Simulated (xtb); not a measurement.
# Na4H4 ((NaH)4 ring) at GFN0-xTB

What is the vertical singlet–triplet gap of Na4H4 ((NaH)4 ring) at GFN0-xTB? 

The calculation is run with xtb 6.7.1.

7 further runs of the same task are left out: 7 set aside as unsound or not needed.

**1. The system as given**

Na4H4: 8 atoms, total charge 0, spin state singlet. Geometry: a GFN2-xTB relaxation, a rough one for these elements and not checked as a minimum.

Bond lengths: Na1–H2 1.739 Å, H2–Na3 1.738 Å, Na3–H4 1.669 Å, H4–Na5 1.669 Å, Na5–H6 1.739 Å, H6–Na7 1.738 Å, Na1–H8 1.669 Å, Na7–H8 1.669 Å. Angles: Na1–H2–Na3 172.3°, Na3–H4–Na5 124.4°, Na5–H6–Na7 172.3°, Na1–H8–Na7 124.4°, H2–Na1–H8 121.7°, H2–Na3–H4 121.7°, H4–Na5–H6 121.7°, H6–Na7–H8 121.7°.

**2. Energy and gradient at GFN0-xTB**

Contents of in.coord:

```
$coord angs
    -0.8923600    -2.0776200    -0.2765200  Na
    -1.5159200    -0.4874600     0.0509900  H
    -1.9163900     1.1735700     0.3698200  Na
    -0.7412600     2.3541700     0.4734200  H
     0.8929300     2.0764200     0.2829400  Na
     1.5160400     0.4872600    -0.0505700  H
     1.9155800    -1.1720400    -0.3771500  Na
     0.7413800    -2.3543100    -0.4729300  H
$end
```

On the command line:

```console
$ xtb in.coord --grad --json -c 0 --gfn 0 --parallel 1 > out.txt
```

Log:

```text
* xtb version 6.7.1
[...]
          :  # basis functions                  24          :
[...]
          :  # electrons                         8          :
[...]
 Zeroth order Hamiltonian       ...        0 min,  0.000 sec ( 15.171%)
[...]
         ::                     SUMMARY                     ::
         :::::::::::::::::::::::::::::::::::::::::::::::::::::
         :: total energy              -4.303538897038 Eh    ::
         :: gradient norm              0.040305906048 Eh/a0 ::
         :: HOMO-LUMO gap              2.053377396158 eV    ::
         ::.................................................::
         :: H0 energy                 -3.864272743657 Eh    ::
         :: repulsion energy           0.016268029537 Eh    ::
         :: electrostat energy        -0.451770830972 Eh    ::
         :: -> Gsolv                   0.000000000000 Eh    ::
         ::    -> Gsasa                0.000000000000 Eh    ::
         ::    -> Gshift               0.000000000000 Eh    ::
         :: dispersion energy         -0.003763351945 Eh    ::
         :: short-range corr.          0.000000000000 Eh    ::
         :: add. restraining           0.000000000000 Eh    ::
         :: total charge              -0.000000000000 e     ::
         :::::::::::::::::::::::::::::::::::::::::::::::::::::
[...]
         4        2.0000           -0.4460240             -12.1369 (HOMO)
         5                         -0.3705638             -10.0836 (LUMO)
[...]
     #   Z          covCN         q      C6AA      α(0)
     1  11 Na       3.341     0.532    90.546    29.218
     2   1 H        1.603    -0.524   146.519    18.897
     3  11 Na       3.342     0.533    90.495    29.209
     4   1 H        1.608    -0.541   171.661    20.454
     5  11 Na       3.342     0.532    90.440    29.199
     6   1 H        1.603    -0.524   146.585    18.901
     7  11 Na       3.342     0.533    90.376    29.188
     8   1 H        1.608    -0.541   171.632    20.452
[...]
     #   Z sym  total        # sym  WBO       # sym  WBO       # sym  WBO
 ---------------------------------------------------------------------------
     1  11 Na   1.023 --     8 H    0.324     2 H    0.270     7 Na   0.161
                             3 Na   0.125     5 Na   0.101
     2   1 H    0.823 --     1 Na   0.270     3 Na   0.270
     3  11 Na   1.023 --     4 H    0.324     2 H    0.270     5 Na   0.161
                             1 Na   0.125     7 Na   0.101
     4   1 H    0.829 --     3 Na   0.324     5 Na   0.324
     5  11 Na   1.023 --     4 H    0.324     6 H    0.270     3 Na   0.161
                             7 Na   0.125     1 Na   0.101
     6   1 H    0.823 --     5 Na   0.270     7 Na   0.270
     7  11 Na   1.023 --     8 H    0.324     6 H    0.270     1 Na   0.161
                             5 Na   0.125     3 Na   0.101
     8   1 H    0.829 --     7 Na   0.324     1 Na   0.324
 ---------------------------------------------------------------------------
[...]
          | TOTAL ENERGY               -4.303538897038 Eh   |
          | GRADIENT NORM               0.040305906048 Eh/α |
          | HOMO-LUMO GAP               2.053377396158 eV   |
           -------------------------------------------------
[...]
```

Standard error:

```text
normal termination of xtb
```

It took 0.026 s on 1 thread of AMD EPYC 9R45 (Zen 5), shared host.

**3. The triplet**

Contents of mol.xyz:

```xyz
8
start
Na    -0.89236000    -2.07762000    -0.27652000
H     -1.51592000    -0.48746000     0.05099000
Na    -1.91639000     1.17357000     0.36982000
H     -0.74126000     2.35417000     0.47342000
Na     0.89293000     2.07642000     0.28294000
H      1.51604000     0.48726000    -0.05057000
Na     1.91558000    -1.17204000    -0.37715000
H      0.74138000    -2.35431000    -0.47293000
```

On the command line:

```console
$ xtb mol.xyz -u 2 --json --gfn0 --grad -P 1 > run.log
```

Log (excerpt; [...] marks lines left out):

```text
* xtb version 6.7.1
[...]
[WARNING] Please study the warnings concerning your input carefully
-1- prog_main_parseArguments: The use of '--gfn0' is discouraged, please use '--gfn 0' next time
########################################################################
[...]
          :  # basis functions                  24          :
[...]
          :  # electrons                         8          :
[...]
 Zeroth order Hamiltonian       ...        0 min,  0.000 sec ( 14.980%)
[...]
         ::                     SUMMARY                     ::
         :::::::::::::::::::::::::::::::::::::::::::::::::::::
         :: total energy              -4.228080583622 Eh    ::
         :: gradient norm              0.023955264195 Eh/a0 ::
         :: HOMO-LUMO gap              3.612719383400 eV    ::
         ::.................................................::
         :: H0 energy                 -3.788814430242 Eh    ::
         :: repulsion energy           0.016268029537 Eh    ::
         :: electrostat energy        -0.451770830972 Eh    ::
         :: -> Gsolv                   0.000000000000 Eh    ::
         ::    -> Gsasa                0.000000000000 Eh    ::
         ::    -> Gshift               0.000000000000 Eh    ::
         :: dispersion energy         -0.003763351945 Eh    ::
         :: short-range corr.          0.000000000000 Eh    ::
         :: add. restraining           0.000000000000 Eh    ::
         :: total charge              -0.000000000000 e     ::
         :::::::::::::::::::::::::::::::::::::::::::::::::::::
[...]
         5        1.0000           -0.3705638             -10.0836 (HOMO)
         6                         -0.2377988              -6.4708 (LUMO)
[...]
          | TOTAL ENERGY               -4.228080583622 Eh   |
          | GRADIENT NORM               0.023955264195 Eh/α |
          | HOMO-LUMO GAP               3.612719383400 eV   |
           -------------------------------------------------
[...]
```

Standard error:

```text
normal termination of xtb
```

Run time: 0.03 s. Hardware: 1 thread of AMD EPYC 9R45 (Zen 5), shared host.

**4. Outcome**

Level: GFN0-xTB.

```
                                        quantity         value
                           singlet: total energy   -4.30354 Eh
                          singlet: dipole moment        0.01 D
                            singlet: HOMO energy     -12.14 eV
                            singlet: LUMO energy     -10.08 eV
                          singlet: HOMO–LUMO gap       2.05 eV
                      singlet: dispersion energy  -9.88 kJ/mol
               singlet: largest force on an atom    0.975 eV/Å
         singlet: mean polarisability (D4 model)   195.5 bohr³
                           triplet: total energy   -4.22808 Eh
                          triplet: dipole moment        0.00 D
            triplet: HOMO energy (partly filled)     -10.08 eV
                            triplet: LUMO energy      -6.47 eV
                      triplet: dispersion energy  -9.88 kJ/mol
               triplet: largest force on an atom    0.526 eV/Å
         triplet: mean polarisability (D4 model)   195.5 bohr³
vertical energy of the triplet above the singlet      2.053 eV
```

**Reading.** The method runs without spin polarisation, so open shells lack the exchange term that lowers high spin: such gaps come out too high and can have the wrong sign. The largest force (singlet) is 0.98 eV/Å: the shape isn't a stationary point for this species at this level. At this shape the triplet lies 2.05 eV (198 kJ/mol) above the singlet.
